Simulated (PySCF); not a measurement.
# CH₈N₄Si₃: runs on many settings, part 2 of 2

PySCF 2.14.0. Atoms count from 0. The steps go on from the part before.

## 6. Indirect couplings: WP04/6-31G

The job: settings as JSON, then the geometry in Å.

```
{"job": {"kind": "j", "xc": "WP04", "basis": "6-31G", "scf": {"level_shift": 0.3}}, "charge": 0, "multiplicity": 1}
N      0.678832    -3.429319     2.280118
C      0.530336    -2.661637     1.443663
Si     0.291709    -1.454381     0.033985
N     -1.267824    -0.752824     0.227776
Si    -1.756250     0.824092    -0.289949
N     -0.324631     1.600945    -0.865084
Si     1.307845     1.427963    -0.327263
N      1.457291    -0.203549     0.229156
H      0.441440    -2.197338    -1.226970
H     -2.000364    -1.343299     0.581823
H     -2.677090     0.744758    -1.431116
H     -2.362711     1.508723     0.859636
H     -0.493668     2.422802    -1.419279
H      1.644024     2.311939     0.797195
H      2.164229     1.672492    -1.495117
H      2.359232    -0.462425     0.590015
```

Level: WP04/6-31G indirect spin-spin coupling, non-relativistic, gas phase.

Output:

```text
final grid: 133936 points
cycle   1  E = -1145.4310482589  dE =  1.243e+00  |g| = 1.111e+00  |ddm| = 3.982e+00
cycle   2  E = -1145.4564814786  dE = -2.543e-02  |g| = 1.158e+00  |ddm| = 1.651e+00
cycle   3  E = -1145.7121358670  dE = -2.557e-01  |g| = 3.130e-01  |ddm| = 5.739e-01
cycle   4  E = -1145.7321512804  dE = -2.002e-02  |g| = 1.077e-01  |ddm| = 2.076e-01
cycle   5  E = -1145.7349211583  dE = -2.770e-03  |g| = 1.751e-02  |ddm| = 8.043e-02
cycle   6  E = -1145.7350356125  dE = -1.145e-04  |g| = 4.322e-03  |ddm| = 2.509e-02
cycle   7  E = -1145.7350431514  dE = -7.539e-06  |g| = 1.513e-03  |ddm| = 8.919e-03
cycle   8  E = -1145.7350441173  dE = -9.658e-07  |g| = 4.228e-04  |ddm| = 3.101e-03
cycle   9  E = -1145.7350442416  dE = -1.243e-07  |g| = 2.329e-04  |ddm| = 1.203e-03
cycle  10  E = -1145.7350442710  dE = -2.944e-08  |g| = 1.166e-04  |ddm| = 4.984e-04
cycle  11  E = -1145.7350442786  dE = -7.539e-09  |g| = 4.947e-05  |ddm| = 2.291e-04
cycle  12  E = -1145.7350442803  dE = -1.764e-09  |g| = 2.297e-05  |ddm| = 1.119e-04
cycle  13  E = -1145.7350442808  dE = -4.379e-10  |g| = 1.280e-05  |ddm| = 5.697e-05
level shift removed, Fock matrix diagonalised once more
converged SCF energy = -1145.7350442808

Indirect spin-spin couplings (Hz)
  i      j    bonds     total        FC       PSO       DSO        SD
  0 N    1 C    1    -11.665    -8.481     2.273    -0.029    -5.428
  0 N    2 Si   2     -3.125    -4.161     0.622    -0.026     0.440
  0 N    3 N    3      0.187     0.238    -0.029    -0.007    -0.015
  0 N    7 N    3      0.187     0.237    -0.029    -0.007    -0.014
  0 N    8 H    3     -0.973    -0.992    -0.115     0.119     0.015
  1 C    2 Si   1    -72.564   -72.953     1.118    -0.156    -0.573
  1 C    3 N    2     -1.503    -1.503     0.023    -0.019    -0.004
  1 C    4 Si   3     -1.915    -1.898    -0.023     0.027    -0.021
  1 C    6 Si   3     -1.983    -1.965    -0.024     0.028    -0.022
  1 C    7 N    2     -1.503    -1.502     0.022    -0.019    -0.005
  1 C    8 H    2     24.685    24.740    -0.054    -0.001         -
  1 C    9 H    3      1.227     1.020    -0.046     0.253         -
  1 C   10 H    4      0.875     1.035     0.032    -0.192         -
  1 C   11 H    4     -0.388    -0.315     0.009    -0.082         -
  1 C   12 H    5     -0.198     0.029     0.066    -0.293         -
  1 C   13 H    4     -0.350    -0.273     0.010    -0.088         -
  1 C   14 H    4      0.804     0.963     0.032    -0.191         -
  1 C   15 H    3      1.268     1.061    -0.045     0.252         -
  2 Si   3 N    1     20.672    22.559    -2.187     0.066     0.233
  2 Si   4 Si   2      0.150     0.147     0.128    -0.003    -0.122
  2 Si   5 N    3      0.606     0.573     0.016     0.012     0.004
  2 Si   6 Si   2      0.179     0.176     0.126    -0.002    -0.121
  2 Si   7 N    1     20.532    22.418    -2.187     0.066     0.234
  2 Si   8 H    1   -284.337  -284.994     1.750    -0.510    -0.583
  2 Si   9 H    2      1.652     0.743     0.756     0.178    -0.026
  2 Si  10 H    3     -0.710    -0.831    -0.025     0.149    -0.003
  2 Si  11 H    3     -2.467    -2.592    -0.061     0.200    -0.014
  2 Si  12 H    4      0.518     0.293    -0.071     0.281     0.015
  2 Si  13 H    3     -2.881    -3.005    -0.065     0.206    -0.017
  2 Si  14 H    3     -0.418    -0.537    -0.021     0.141    -0.001
  2 Si  15 H    2      1.658     0.754     0.752     0.179    -0.027
  3 N    4 Si   1     15.878    17.299    -1.777     0.060     0.296
  3 N    5 N    2      1.513     1.561    -0.058     0.006     0.003
  3 N    6 Si   3     -0.014    -0.018     0.009     0.003    -0.007
  3 N    7 N    2      1.835     1.857    -0.029     0.005     0.002
  3 N    8 H    2     -6.490    -6.564    -0.003     0.060     0.016
  3 N    9 H    1    -76.850   -72.976    -2.959    -0.575    -0.339
  3 N   10 H    2     -1.898    -1.931    -0.035     0.056     0.011
  3 N   11 H    2     -6.217    -6.245    -0.019     0.032     0.015
  3 N   12 H    3     -2.702    -2.865    -0.039     0.200     0.001
  3 N   13 H    4      0.156     0.112    -0.018     0.058     0.003
  3 N   14 H    4      0.160     0.074    -0.028     0.108     0.006
  3 N   15 H    3     -1.838    -1.978    -0.041     0.186    -0.004
  4 Si   5 N    1     15.513    17.083    -1.913     0.059     0.284
  4 Si   6 Si   2     -1.788    -1.787     0.093    -0.010    -0.083
  4 Si   7 N    3      0.007     0.002     0.008     0.003    -0.007
  4 Si   8 H    3      0.642     0.549    -0.036     0.117     0.011
  4 Si   9 H    2      0.430    -0.251     0.576     0.196    -0.091
  4 Si  10 H    1   -227.945  -228.592     1.499    -0.426    -0.425
  4 Si  11 H    1   -234.140  -234.795     1.541    -0.429    -0.458
  4 Si  12 H    2      0.756    -0.012     0.658     0.190    -0.080
  4 Si  13 H    3      0.834     0.736    -0.023     0.112     0.009
  4 Si  14 H    3     -5.224    -5.341    -0.091     0.250    -0.042
  4 Si  15 H    4      0.487     0.253    -0.094     0.311     0.017
  5 N    6 Si   1     15.511    17.088    -1.921     0.059     0.284
  5 N    7 N    2      1.529     1.578    -0.059     0.006     0.003
  5 N    9 H    3     -3.317    -3.489    -0.035     0.205     0.002
  5 N   10 H    2     -4.216    -4.271     0.004     0.029     0.022
  5 N   11 H    2     -2.237    -2.283    -0.036     0.072     0.010
  5 N   12 H    1    -74.768   -70.751    -3.101    -0.566    -0.350
  5 N   13 H    2     -2.139    -2.185    -0.036     0.072     0.010
  5 N   14 H    2     -4.464    -4.518     0.003     0.030     0.022
  5 N   15 H    3     -3.310    -3.482    -0.035     0.205     0.002
  6 Si   7 N    1     15.719    17.142    -1.780     0.060     0.297
  6 Si   8 H    3      0.682     0.592    -0.033     0.111     0.013
  6 Si   9 H    4      0.492     0.258    -0.095     0.313     0.016
  6 Si  10 H    3     -5.340    -5.456    -0.091     0.251    -0.043
  6 Si  11 H    3      0.844     0.747    -0.023     0.109     0.010
  6 Si  12 H    2      0.717    -0.049     0.657     0.190    -0.081
  6 Si  13 H    1   -233.459  -234.111     1.536    -0.429    -0.454
  6 Si  14 H    1   -228.486  -229.132     1.501    -0.427    -0.427
  6 Si  15 H    2      0.400    -0.284     0.577     0.197    -0.090
  7 N    8 H    2     -6.355    -6.430    -0.002     0.060     0.016
  7 N    9 H    3     -1.875    -2.017    -0.041     0.187    -0.004
  7 N   10 H    4      0.164     0.077    -0.029     0.110     0.006
  7 N   12 H    3     -2.780    -2.945    -0.038     0.201     0.001
  7 N   13 H    2     -6.168    -6.196    -0.017     0.030     0.015
  7 N   14 H    2     -1.857    -1.889    -0.036     0.057     0.011
  7 N   15 H    1    -77.043   -73.175    -2.954    -0.575    -0.340
  8 H    9 H    3     -2.057    -1.162     0.238    -1.133         -
  8 H   11 H    4      0.547     1.747     0.268    -1.468         -
  8 H   12 H    5     -0.661     0.086     0.262    -1.009         -
  8 H   13 H    4      0.427     1.624     0.267    -1.463         -
  8 H   15 H    3     -2.055    -1.147     0.241    -1.149         -
  9 H   10 H    3     -0.808    -0.361     0.111    -0.557         -
  9 H   11 H    3     -0.661    -0.426     0.058    -0.292         -
  9 H   12 H    4      0.196     1.947     0.578    -2.329         -
  9 H   13 H    5     -0.891     0.078     0.304    -1.273         -
  9 H   14 H    5     -1.173     0.085     0.370    -1.628         -
 10 H   11 H    2     33.546    35.265     0.119    -1.838         -
 10 H   12 H    3      1.601     1.521    -0.053     0.134         -
 10 H   13 H    4     -0.349     0.778     0.239    -1.366         -
 10 H   14 H    4     -0.453     0.236     0.171    -0.860         -
 10 H   15 H    5     -1.184     0.086     0.371    -1.641         -
 11 H   12 H    3     -2.051    -1.253     0.202    -1.000         -
 11 H   13 H    4      0.638     0.601    -0.044     0.080         -
 11 H   14 H    4     -0.354     0.780     0.241    -1.375         -
 11 H   15 H    5     -0.872     0.070     0.298    -1.240         -
 12 H   13 H    3     -2.033    -1.253     0.197    -0.977         -
 12 H   14 H    3      1.402     1.346    -0.045     0.101         -
 12 H   15 H    4      0.212     1.969     0.579    -2.336         -
 13 H   14 H    2     33.633    35.354     0.120    -1.840         -
 13 H   15 H    3     -0.484    -0.291     0.046    -0.238         -
 14 H   15 H    3     -0.986    -0.506     0.121    -0.601         -
```

It took 28 s on 1 thread of Arm Neoverse V2, shared host; peak memory 0.78 GiB.

This basis has no tight s functions, so the Fermi-contact terms are rough.

Beyond four bonds or across contacts, the largest of 1 Hz or more: H10–H15 -1.2 Hz, H9–H14 -1.2 Hz.

Couplings of 1 Hz or more over one to four bonds, nine at most for each number, with means over like pairs (isotopes 13C, 1H, 15N, 29Si):

```csv
pair,bonds,J (Hz),Fermi contact (Hz),dihedral (°)
Si2–H8,1,-284.3,-285.0,–
Si4–H11,1,-233.8,-234.5,–
Si4–H10,1,-228.2,-228.9,–
N3–H9,1,-76.9,-73.1,–
N5–H12,1,-74.8,-70.8,–
C1–Si2,1,-72.6,-73.0,–
Si2–N3,1,20.6,22.5,–
N3–Si4,1,15.8,17.2,–
Si4–N5,1,15.5,17.1,–
H10–H11,2,33.6,35.3,–
C1–H8,2,24.7,24.7,–
N3–H8,2,-6.4,-6.5,–
N3–H11,2,-6.2,-6.2,–
N5–H10,2,-4.3,-4.4,–
N0–Si2,2,-3.1,-4.2,–
N5–H11,2,-2.2,-2.2,–
N3–H10,2,-1.9,-1.9,–
N3–N7,2,1.8,1.9,–
Si4–H14,3,-5.3,-5.4,150
N5–H9,3,-3.3,-3.5,-179
N3–H12,3,-2.7,-2.9,164
Si2–H11,3,-2.7,-2.8,-128
H8–H9,3,-2.1,-1.2,83
H11–H12,3,-2.0,-1.3,-78
C1–Si4,3,-1.9,-1.9,151
N3–H15,3,-1.9,-2.0,151
H10–H12,3,1.5,1.4,46
```

The spin-dipole term was solved for some atoms only; pairs without it lack that part.

Quadrupole couplings from the field gradients of the same density:

```csv
atom,isotope,eQq/h (MHz),η
N3,14N,-4.847,0.23
N7,14N,-4.831,0.24
N5,14N,-4.620,0.27
N0,14N,-4.059,0.08
```

## 7. Results

The summary covers parts 1 to 2.

| quantity | value |
| --- | --- |
| lowest singlet (B3LYP/pcseg-1) | 5.86 eV (212 nm), f = 0.014 |
| largest coupling of the table (WP04/6-31G) | 1J(Si,H) Si2–H8, -284.3 Hz |
| property runs in this session | 5, of which 1 failed and 2 gave unsound results |

What this shows: Single values in the summary come from the first sound run of each kind (B3LYP/pcseg-1; WP04/6-31G), which need not be the best level. The lowest singlet, at 5.86 eV, is HOMO−1→LUMO 0.97 and is weak. The lowest singlet moves an electron between orbitals on different atoms, a charge-transfer state, which B3LYP without long-range exact exchange places too low; its energy and rank are unsure. Of the pairs tabulated at WP04/6-31G, Si2–H8 couples most strongly (-284.3 Hz; Fermi contact -285.0 Hz). Couplings across rotatable bonds belong to this one conformer; where others are populated, the observed values are averages. Couplings from bases without tight functions are rough.
